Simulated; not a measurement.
CH5BO2Se, SMILES C[Se]B(O)O, vertical energies of changing the electron count

Computed with an electronic-structure code, Python API.

Input file `ch5bo2se.xyz`:
```text
10

C    -0.60230   -1.49930   -0.27100
Se   -0.39840   -0.08680   -1.64260
B     0.37560    1.19090   -0.31620
O    -0.37700    2.12450    0.42780
O     1.85140    1.18130   -0.08580
H    -1.11210   -2.33240   -0.75190
H     0.35440   -1.73740    0.16070
H    -1.28440   -1.05860    0.50850
H    -0.70960    1.63350    1.28890
H     1.98550    0.53310    0.68460
```

Typed at the interpreter:
```pycon
>>> import dft as az
>>> SETTINGS = {
...     'basis': 'def2-SVPD',
...     'functional': 'PBE',
... }
>>> def energy(molecule, charge=0, unpaired=0):
...     calc = (
...         molecule.calculation()
...         .basis(gaussian=SETTINGS['basis'])
...         .functional(SETTINGS['functional'])
...     )
...     if charge:
...         calc = calc.charge(charge)
...     if unpaired:
...         calc = calc.spin('collinear', total=unpaired)
...     return calc.run(threads=1).report['free_energy_ev']
...
>>> mol = az.Crystal.molecule_from_extxyz('ch5bo2se.xyz')
>>> # total-energy differences at one geometry
>>> parent = energy(mol, 0, 0)

>>> cation = energy(mol, 1, 1)
>>> print(f'E(N)   = {parent:.5f} eV')
E(N)   = -71211.69427 eV
>>> print(f'E(N-1) = {cation:.5f} eV  (1 unpaired)')
E(N-1) = -71203.36438 eV  (1 unpaired)
>>> print(f'vertical ionisation energy {cation - parent:.3f} eV')
vertical ionisation energy 8.330 eV
>>> anion = energy(mol, -1, 1)
>>> print(f'E(N+1) = {anion:.5f} eV  (1 unpaired)')
E(N+1) = -71211.69481 eV  (1 unpaired)
>>> print(f'vertical electron affinity {parent - anion:.3f} eV' + ('' if anion < parent else ' (unbound in this basis)'))
vertical electron affinity 0.001 eV
>>> print(f'fundamental gap IP - EA = {cation + anion - 2 * parent:.3f} eV')
fundamental gap IP - EA = 8.329 eV
```

At this unrelaxed geometry removing an electron costs 8.33 eV and adding one releases 0.00 eV.

Caveats:
- The settings weren't tested for convergence.
- The geometry is a force-field or estimated start, not a minimum of this method, and the basis set is short of its limit. All parts are taken at fixed geometry, without zero-point energy. At an unrelaxed start these energies can be a whole eV from those at the minimum, and a small affinity can change sign.
- Run time: 51 s on 1 thread of Arm Neoverse V2, on a shared host, peak memory 0.41 GiB.

(Lines on the test bed's own set-up are left out of the output.)
